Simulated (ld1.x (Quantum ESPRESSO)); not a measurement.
**Ce: generating and testing an ultrasoft potential**

Task: generate the file, and judge it by its errors in other configurations, its logarithmic derivatives, its ghosts and its cutoff.

Method: ld1.x (Quantum ESPRESSO) 7.5, PBE, scalar-relativistic.

## Step 1: Starting point

The settings as typed:

* element: cerium (Ce, Z = 58)
* type: ultrasoft
* frozen core: [Kr] 4d10
* valence charge: 12
* reference configuration: 4f1 5s2 5p6 5d1 6s2 6p0
* partial waves: 5s (bound): rcut 1.95, rcutus 2.50 bohr; 6s (bound): rcut 1.95, rcutus 2.50 bohr; 5p (bound): rcut 2.45, rcutus 2.65 bohr; 6p (bound, empty): rcut 2.45, rcutus 2.65 bohr; 5d (bound): rcut 3.15, rcutus 3.50 bohr; 5d channel at 2.25 Ry: rcut 3.15, rcutus 3.50 bohr; 4f (bound): rcut 1.40, rcutus 1.55 bohr; 4f channel at 4.85 Ry: rcut 1.40, rcutus 1.55 bohr
* local potential: all-electron potential smoothed inside 1.70 bohr (lloc = -1)
* core correction: not asked for
* augmentation charge: built from norm-conserving waves at rcut, not smoothed further

The outer shells as boxes (Hund's rule for the drawing; the calculation is spin-unpolarised):

```
[Kr] core
4d [↑↓][↑↓][↑↓][↑↓][↑↓]
4f [↑ ][  ][  ][  ][  ][  ][  ]
5s [↑↓]
5p [↑↓][↑↓][↑↓]
5d [↑ ][  ][  ][  ][  ]
6s [↑↓]
6p [  ][  ][  ]
```

An earlier all-electron run gives the scale for the radii.

All-electron outer shells of the reference configuration (PBE, scalar-relativistic, ld1.x):

| shell | level (eV) | outermost node (bohr) | outermost maximum (bohr) |
| --- | --- | --- | --- |
| 4p | -211.06 | 0.33 | 0.62 |
| 4d | -110.49 | 0.31 | 0.66 |
| 5s | -40.59 | 0.75 | 1.37 |
| 5p | -23.22 | 0.81 | 1.55 |
| 4f | -5.38 | – | 0.71 |
| 6s | -3.74 | 1.82 | 3.72 |
| 5d | -3.06 | 0.92 | 2.15 |
| 6p | -1.35 | 2.16 | 4.90 |

## Step 2: Generation

Ce.in reads:

```
 &input
   title='Ce', zed=58., rel=1, dft='PBE', iswitch=3,
   config='[Xe] 4f1 5d1 6s2 6p0',
   nld=4, rlderiv=3.80, eminld=-5.0, emaxld=5.0, deld=0.02
 /
 &inputp
   pseudotype=3, tm=.true., lloc=-1, rcloc=1.70,
   nlcc=.false.,
   file_pseudopw='Ce.UPF', file_wfcaegen='ae.wfc', file_wfcncgen='nc.wfc', file_beta='beta', file_chi='chi', file_wfcusgen='us.wfc'
 /
8
5S  1  0   2.00   0.00  1.95  2.50  0.0
6S  2  0   2.00   0.00  1.95  2.50  0.0
5P  2  1   6.00   0.00  2.45  2.65  0.0
6P  3  1   0.00   0.00  2.45  2.65  0.0
5D  3  2   1.00   0.00  3.15  3.50  0.0
5D  3  2   0.00   2.25  3.15  3.50  0.0
4F  4  3   1.00   0.00  1.40  1.55  0.0
4F  4  3   0.00   4.85  1.40  1.55  0.0
 &test
   configts(1)='4f1 5s2 5p6 5d1 6s2 6p0'
 /
```

Command:

```console
$ ld1.x < Ce.in > Ce.out
```

The output, Ce.out (without the banner and most projector matrices):

```text
     Program LD1 v.7.5
     --------------------------- All-electron run ----------------------------

     Ce
     scalar relativistic calculation

     atomic number is 58.00
     dft =PBE   lsd =0 sic =0 latt =0  beta=0.20 tr2=1.0E-14
     Exchange-correlation= PBE
                           (   1   4   3   4   0   0   0)
     mesh =1255 r(mesh) = 100.94310 a.u. xmin = -7.00 dx = 0.01250
     1 Ry =  13.60569312 eV, c = 137.03599908

     n l     nl                  e(Ry)          e(Ha)          e(eV)
     1 0     1S 1( 2.00)     -2959.8822     -1479.9411    -40271.2494
     2 0     2S 1( 2.00)      -473.9186      -236.9593     -6447.9906
     2 1     2P 1( 6.00)      -424.4245      -212.2122     -5774.5890
     3 0     3S 1( 2.00)      -102.0511       -51.0255     -1388.4756
     3 1     3P 1( 6.00)       -86.3125       -43.1563     -1174.3417
     4 0     4S 1( 2.00)       -20.6496       -10.3248      -280.9523
     4 1     4P 1( 6.00)       -15.5126        -7.7563      -211.0600
     3 2     3D 1(10.00)       -63.9638       -31.9819      -870.2723
     5 0     5S 1( 2.00)        -2.9833        -1.4916       -40.5896
     5 1     5P 1( 6.00)        -1.7070        -0.8535       -23.2249
     4 2     4D 1(10.00)        -8.1205        -4.0602      -110.4850
     4 3     4F 1( 1.00)        -0.3955        -0.1978        -5.3816
     5 2     5D 1( 1.00)        -0.2248        -0.1124        -3.0589
     6 0     6S 1( 2.00)        -0.2752        -0.1376        -3.7445
     6 1     6P 1( 0.00)        -0.0991        -0.0495        -1.3482

     final scf error:  9.3E-15 reached in  34 iterations

     Etot =  -17720.920199 Ry,   -8860.460100 Ha, -241105.402090 eV

     Ekin =   18783.408991 Ry,    9391.704496 Ha,  255561.298541 eV
     Encl =  -42926.196824 Ry,  -21463.098412 Ha, -584040.660919 eV
     Eh   =    6840.264268 Ry,    3420.132134 Ha,   93066.536514 eV
     Exc  =    -418.396635 Ry,    -209.198318 Ha,   -5692.576226 eV

     normalization and overlap integrals

     s(1S/1S) =  1.000000  <r> =   0.0246  <r2> =    0.0008  r(max) =   0.0158
     s(2S/2S) =  1.000000  <r> =   0.1052  <r2> =    0.0131  r(max) =   0.0887
     s(2P/2P) =  1.000000  <r> =   0.0924  <r2> =    0.0104  r(max) =   0.0717
     s(3S/3S) =  1.000000  <r> =   0.2786  <r2> =    0.0887  r(max) =   0.2534
     s(3P/3P) =  1.000000  <r> =   0.2767  <r2> =    0.0887  r(max) =   0.2502
     s(4S/4S) =  1.000000  <r> =   0.6373  <r2> =    0.4581  r(max) =   0.5928
     s(4P/4P) =  1.000000  <r> =   0.6748  <r2> =    0.5175  r(max) =   0.6154
     s(3D/3D) =  1.000000  <r> =   0.2536  <r2> =    0.0758  r(max) =   0.2049
     s(5S/5S) =  1.000000  <r> =   1.5175  <r2> =    2.5863  r(max) =   1.3697
     s(5P/5P) =  1.000000  <r> =   1.7596  <r2> =    3.5093  r(max) =   1.5520
     s(4D/4D) =  1.000000  <r> =   0.7442  <r2> =    0.6422  r(max) =   0.6551
     s(4F/4F) =  1.000000  <r> =   1.1051  <r2> =    1.6272  r(max) =   0.7061
     s(5D/5D) =  1.000000  <r> =   2.9518  <r2> =   10.5529  r(max) =   2.1480
     s(6S/6S) =  1.000000  <r> =   4.3478  <r2> =   21.4049  r(max) =   3.7231
     s(6P/6P) =  1.000000  <r> =   5.9220  <r2> =   40.2248  r(max) =   4.9016

     ------------------------ End of All-electron run ------------------------

     --------------------- Generating US pseudopotential ---------------------

      Generating local potential from pseudized AE potential:
      Matching radius rcloc =   1.7000

      Local pseudo, rcloc= 1.715 Estimated cut-off energy=     8.44 Ry

      Wfc   5S  rcut= 1.944  Using Troullier-Martins method
      Wfc-us  5S rcutus= 2.496  Estimated cut-off energy=     8.96 Ry

      Wfc   6S  rcut= 1.944  Using Troullier-Martins method
      Wfc-us  6S rcutus= 2.496  Estimated cut-off energy=    18.08 Ry

      Wfc   5P  rcut= 2.434  Using Troullier-Martins method
      Wfc-us  5P rcutus= 2.624  Estimated cut-off energy=    12.33 Ry

      Wfc   6P  rcut= 2.434  Using Troullier-Martins method
      Wfc-us  6P rcutus= 2.624  Estimated cut-off energy=    22.36 Ry

      Wfc   5D  rcut= 3.125  Using Troullier-Martins method
      Wfc-us  5D rcutus= 3.542  Estimated cut-off energy=     9.24 Ry

      Wfc   5D  rcut= 3.125  Using Troullier-Martins method
      Wfc-us  5D rcutus= 3.542  Estimated cut-off energy=     9.65 Ry

      Wfc   4F  rcut= 1.404  Using Troullier-Martins method
      Wfc-us  4F rcutus= 1.552  Estimated cut-off energy=    65.68 Ry

      Wfc   4F  rcut= 1.404  Using Troullier-Martins method
      Wfc-us  4F rcutus= 1.552  Estimated cut-off energy=    60.03 Ry

     ------------------- End of pseudopotential generation -------------------

     [... the all-electron block is printed once more ...]


     Computing logarithmic derivative in   3.79364
     Computing logarithmic derivative in   3.79364
     Computing the partial wave expansion
     R is outside the sphere for l=    0 j= 0.00
     R is outside the sphere for l=    0 j= 0.00
     R is outside the sphere for l=    1 j= 0.00
     R is outside the sphere for l=    1 j= 0.00
     R is outside the sphere for l=    2 j= 0.00
     R is outside the sphere for l=    2 j= 0.00
     R is outside the sphere for l=    3 j= 0.00
     R is outside the sphere for l=    3 j= 0.00

     ---------------------- Testing the pseudopotential ----------------------

     Ce
     scalar relativistic calculation

     atomic number is 58.00   valence charge is 12.00
     dft =PBE   lsd =0 sic =0 latt =0  beta=0.20 tr2=1.0E-14
     mesh =1255 r(mesh) = 100.94310 xmin = -7.00 dx = 0.01250

     n l     nl             e AE (Ry)        e PS (Ry)    De AE-PS (Ry)
     4 3     4F   1( 1.00)       -0.39554       -0.45044        0.05490  !
     1 0     5S   1( 2.00)       -2.98328       -3.05341        0.07013  !
     2 1     5P   1( 6.00)       -1.70700       -1.77361        0.06662  !
     3 2     5D   1( 1.00)       -0.22482       -0.27350        0.04868  !
     2 0     6S   1( 2.00)       -0.27522       -0.25242       -0.02280  !
     3 1     6P   1( 0.00)       -0.09909       -0.09948        0.00039

     eps = 5.2E-15  iter = 49

     Etot =  -17720.920199 Ry,   -8860.460100 Ha, -241105.402090 eV
     Etotps =   -78.015590 Ry,     -39.007795 Ha,   -1061.456173 eV

     Ekin =      18.932404 Ry,       9.466202 Ha,     257.588483 eV
     Encl =    -172.602870 Ry,     -86.301435 Ha,   -2348.381680 eV
     Ehrt =      62.922767 Ry,      31.461383 Ha,     856.107854 eV
     Ecxc =      -9.669025 Ry,      -4.834512 Ha,    -131.553784 eV
     Epseu=      22.401134 Ry,      11.200567 Ha,     304.782953 eV

     ---------------------- End of pseudopotential test ----------------------
```

Wall time 2.8 s (1 thread of Neoverse-V1, shared host). (Generation and the later configuration tests together.)

Partial waves on a coarse radial grid (AE all-electron, PS pseudo):

| r (bohr) | 5d AE | 5d PS |
| --- | --- | --- |
| 0.175 | 0.1734 | 0.0009 |
| 0.350 | -0.0949 | 0.0068 |
| 0.525 | -0.2717 | 0.0221 |
| 0.700 | -0.2171 | 0.0498 |
| 0.875 | -0.0499 | 0.0911 |
| 1.050 | 0.1365 | 0.1453 |
| 1.225 | 0.3000 | 0.2097 |
| 1.400 | 0.4275 | 0.2802 |
| 1.575 | 0.5181 | 0.3519 |
| 1.750 | 0.5764 | 0.4194 |
| 1.925 | 0.6087 | 0.4779 |
| 2.100 | 0.6212 | 0.5236 |
| 2.275 | 0.6194 | 0.5544 |
| 2.450 | 0.6077 | 0.5696 |
| 2.625 | 0.5893 | 0.5705 |
| 2.800 | 0.5666 | 0.5595 |
| 2.975 | 0.5416 | 0.5400 |
| 3.150 | 0.5154 | 0.5155 |
| 3.325 | 0.4888 | 0.4889 |
| 3.500 | 0.4623 | 0.4623 |
| 3.675 | 0.4362 | 0.4362 |
| 3.850 | 0.4107 | 0.4107 |
| 4.025 | 0.3859 | 0.3859 |
| 4.200 | 0.3619 | 0.3619 |
| 4.375 | 0.3388 | 0.3388 |
| 4.550 | 0.3166 | 0.3166 |

## Step 3: Transferability test

Ce.test.in reads:

```
 &input
   title='Ce', zed=58., rel=1, dft='PBE', iswitch=2,
   config='[Xe] 4f1 5d1 6s2 6p0'
 /
 &test
   file_pseudo='Ce.UPF', nconf=8,
   configts(1)='4f1 5s2 5p6 5d1 6s2 6p0',
   configts(2)='4f1 5s2 5p6 5d1 6s1 6p0',
   configts(3)='4f1 5s2 5p6 5d1 6s0 6p0',
   configts(4)='4f1 5s2 5p6 5d0 6s0 6p0',
   configts(5)='4f2 5s2 5p6 5d0 6s1 6p0',
   configts(6)='4f0 5s2 5p6 5d1 6s2 6p0',
   configts(7)='4f1 5s2 5p6 5d2 6s0 6p0',
   configts(8)='4f1 5s2 5p6 5d1 6s1.5 6p0'
 /
```

Command:

```console
$ ld1.x < Ce.test.in > Ce.test.out
```

Ce.test.out, the pseudopotential blocks, each with the warnings that came before it:

```text
     ---------------------- Testing the pseudopotential ----------------------

     Ce
     scalar relativistic calculation

     atomic number is 58.00   valence charge is 12.00
     dft =PBE   lsd =0 sic =0 latt =0  beta=0.20 tr2=1.0E-14
     mesh =1255 r(mesh) = 100.94310 xmin = -7.00 dx = 0.01250

     n l     nl             e AE (Ry)        e PS (Ry)    De AE-PS (Ry)
     4 3     4F   1( 1.00)       -0.39554       -0.45044        0.05490  !
     1 0     5S   1( 2.00)       -2.98328       -3.05341        0.07013  !
     2 1     5P   1( 6.00)       -1.70700       -1.77361        0.06662  !
     3 2     5D   1( 1.00)       -0.22482       -0.27350        0.04868  !
     2 0     6S   1( 2.00)       -0.27522       -0.25242       -0.02280  !
     3 1     6P   1( 0.00)       -0.09909       -0.09948        0.00039

     eps = 9.9E-15  iter = 48

     Etot =  -17720.920199 Ry,   -8860.460100 Ha, -241105.402089 eV
     Etotps =   -78.015590 Ry,     -39.007795 Ha,   -1061.456173 eV

     Ekin =      18.932404 Ry,       9.466202 Ha,     257.588482 eV
     Encl =    -172.602870 Ry,     -86.301435 Ha,   -2348.381681 eV
     Ehrt =      62.922767 Ry,      31.461383 Ha,     856.107855 eV
     Ecxc =      -9.669025 Ry,      -4.834512 Ha,    -131.553784 eV
     Epseu=      22.401134 Ry,      11.200567 Ha,     304.782955 eV

     ---------------------- End of pseudopotential test ----------------------

     ---------------------- Testing the pseudopotential ----------------------

     Ce
     [...]
     n l     nl             e AE (Ry)        e PS (Ry)    De AE-PS (Ry)
     4 3     4F   1( 1.00)       -0.82941       -0.85193        0.02252  !
     1 0     5S   1( 2.00)       -3.41721       -3.45551        0.03830  !
     2 1     5P   1( 6.00)       -2.13984       -2.17561        0.03577  !
     3 2     5D   1( 1.00)       -0.62936       -0.65572        0.02636  !
     2 0     6S   1( 1.00)       -0.62399       -0.57026       -0.05374  !
     3 1     6P   1( 0.00)       -0.40113       -0.37809       -0.02304  !

     eps = 9.5E-15  iter = 76

     Etot =  -17720.474066 Ry,   -8860.237033 Ha, -241099.332135 eV
     Etotps =   -77.606483 Ry,     -38.803242 Ha,   -1055.889994 eV
     dEtot_ae =       0.446133 Ry
     dEtot_ps =       0.409107 Ry,   Delta E=       0.037027 Ry

     [...]
     ---------------------- End of pseudopotential test ----------------------

     Warning: n=1, l=0 expected 0 nodes, found 1
     Warning: n=2, l=1 expected 0 nodes, found 1
     ---------------------- Testing the pseudopotential ----------------------

     Ce
     [...]
     n l     nl             e AE (Ry)        e PS (Ry)    De AE-PS (Ry)
     4 3     4F   1( 1.00)       -1.33614       -1.30859       -0.02755  !
     1 0     5S   1( 2.00)       -3.92280       -3.91496       -0.00784  !
     2 1     5P   1( 6.00)       -2.64115       -2.63375       -0.00740  !
     3 2     5D   1( 1.00)       -1.09179       -1.08440       -0.00738  !
     2 0     6S   1( 0.00)       -1.01157       -0.91057       -0.10100  !
     3 1     6P   1( 0.00)       -0.74086       -0.67598       -0.06488  !

     eps = 9.2E-15  iter = 42

     Etot =  -17719.659619 Ry,   -8859.829810 Ha, -241088.251027 eV
     Etotps =   -76.867850 Ry,     -38.433925 Ha,   -1045.840380 eV
     dEtot_ae =       1.260580 Ry
     dEtot_ps =       1.147740 Ry,   Delta E=       0.112840 Ry

     [...]
     ---------------------- End of pseudopotential test ----------------------

     ---------------------- Testing the pseudopotential ----------------------

     Ce
     [...]
     n l     nl             e AE (Ry)        e PS (Ry)    De AE-PS (Ry)
     4 3     4F   1( 1.00)       -2.10539       -2.02599       -0.07940  !
     1 0     5S   1( 2.00)       -4.67952       -4.64922       -0.03031  !
     2 1     5P   1( 6.00)       -3.37517       -3.35413       -0.02104  !
     3 2     5D   1( 0.00)       -1.73911       -1.71532       -0.02379  !
     2 0     6S   1( 0.00)       -1.51986       -1.36571       -0.15415  !
     3 1     6P   1( 0.00)       -1.18253       -1.07107       -0.11146  !

     eps = 9.1E-15  iter =109

     Etot =  -17718.250004 Ry,   -8859.125002 Ha, -241069.072228 eV
     Etotps =   -75.472120 Ry,     -37.736060 Ha,   -1026.850504 eV
     dEtot_ae =       2.670196 Ry
     dEtot_ps =       2.543470 Ry,   Delta E=       0.126726 Ry

     [...]
     ---------------------- End of pseudopotential test ----------------------
```

4 tests gave no usable energy difference (4f2 5s2 5p6 5d0 6s1 6p0; 4f0 5s2 5p6 5d1 6s2 6p0; 4f1 5s2 5p6 5d2 6s0 6p0; 4f1 5s2 5p6 5d1 6s1.5 6p0); the test run stopped with "negative rho".

Energies count from the reference configuration 4f1 5s2 5p6 5d1 6s2 6p0; the error is all-electron less pseudo. A star marks tests that logged a warning.

```csv
valence configuration,charge,ΔE all-electron (eV),error AE − PS (meV)
4f1 5s2 5p6 5d1 6s1 6p0,+1,6.070,+504
4f1 5s2 5p6 5d1 6s0 6p0 *,+2,17.151,+1535
4f1 5s2 5p6 5d0 6s0 6p0,+3,36.330,+1724
```

## Step 4: Logarithmic derivatives

Taken from the files of the generation run. The phase is arctan(r·u′/u) with u = r·R, unwrapped, with energies in Ry. A pole is an energy at which the radial function vanishes at the test radius. The pseudo phase is shifted by a multiple of π to meet the all-electron one at the reference energy. Levels narrower than the energy grid can be missing from the poles. Left out: s, p, where the overlap operator is not positive , so their phases aren't trusted. The last column is the largest difference on the grid between −1 and +1 Ry.

```tsv
channel	radius (bohr)	reference (Ry)	poles AE	poles PS	window around the reference with phases within 0.05 rad (Ry)	largest difference near zero (rad)
d	3.79	-0.22	0.08, 3.24	0.06	not even at the reference energy	0.517
f	3.79	-0.40	-0.38, 1.98	-0.44, 2.29	not even at the reference energy	0.171
```

Phases (rad) along the scan:

| E (Ry) | d AE | d PS | f AE | f PS |
| --- | --- | --- | --- | --- |
| -5.00 | 1.451 | 1.451 | 1.457 | 1.456 |
| -4.48 | 1.444 | 1.444 | 1.451 | 1.450 |
| -3.96 | 1.436 | 1.436 | 1.444 | 1.443 |
| -3.44 | 1.425 | 1.426 | 1.435 | 1.435 |
| -2.92 | 1.412 | 1.413 | 1.425 | 1.424 |
| -2.40 | 1.394 | 1.396 | 1.412 | 1.411 |
| -1.88 | 1.367 | 1.370 | 1.394 | 1.393 |
| -1.36 | 1.322 | 1.327 | 1.369 | 1.367 |
| -0.84 | 1.214 | 1.213 | 1.327 | 1.323 |
| -0.32 | -0.074 | -0.591 | -1.787 | -1.820 |
| 0.20 | -1.644 | -1.636 | -1.992 | -1.996 |
| 0.72 | -1.865 | -1.772 | -2.687 | -2.620 |
| 1.24 | -2.461 | -1.915 | -4.353 | -4.252 |
| 1.76 | -4.209 | -2.261 | -4.654 | -4.594 |
| 2.28 | -4.550 | -3.524 | -4.781 | -4.711 |
| 2.80 | -4.658 | -4.301 | -4.924 | -4.789 |
| 3.32 | -4.721 | -4.506 | -5.493 | -4.879 |
| 3.84 | -4.775 | -4.594 | -7.447 | -5.066 |
| 4.36 | -4.840 | -4.646 | -7.714 | -6.141 |
| 4.88 | -4.968 | -4.682 | -7.799 | -7.478 |

## Step 5: Cutoff and ghost test in a Bessel basis

This step uses the generator's waves and projectors in a separate script. Basis: spherical Bessel functions vanishing at 20 bohr, q² up to the cutoff; potential fixed at the reference.

Even at 400 Ry an occupied level stays 534 mRy from its reference, so no cutoffs are read; the levels have long settled, so the basis size isn't the cause: the level found isn't the valence state, or the test fails for this file. The basis also finds a d level at -1.84 Ry, an f level at -2.52 Ry, below the valence levels, which may be a ghost. The overlap operator is not positive in s, p (lowest eigenvalue -0.095), so the test is not defined there. The ghost test is not conclusive.

## Step 6: What came out

```
                                                quantity                                                      value
                                                 cutoffs                                             not determined
                                            bound ghosts                                             not determined
                       largest miss of a reference level                                               954 meV (5s)
                            largest test error (AE − PS)  +1724 meV, for 4f1 5s2 5p6 5d0 6s0 6p0 (4 tests unsolved)
largest phase difference near zero energy, channels read                                                  0.517 rad
         lowest eigenvalue of the overlap (Bessel basis)                                                 -0.095 (p)
```

**Reading.** The overlap operator is not positive definite in s, p, so a plane-wave run would break down once the basis is large enough. Already in the reference configuration the 5s level is off by 954 meV. The worst unpolarised test, 4f1 5s2 5p6 5d0 6s0 6p0, is off by 1724 meV on 36.3 eV; by total energies transferability rates as poor. The test run broke off, so later configurations gave nothing; the verdict rests on few tests. Even at 400 Ry an occupied level stays 534 mRy from its reference, so no cutoffs are read; the levels have long settled, so the basis size isn't the cause: the level found isn't the valence state, or the test fails for this file. The basis also finds a d level at -1.84 Ry, an f level at -2.52 Ry, below the valence levels, which may be a ghost. Ghosts could not be judged. Near zero energy the largest phase difference among the channels read is 0.52 rad, in the d channel. All of this concerns the isolated atom, not yet a solid.
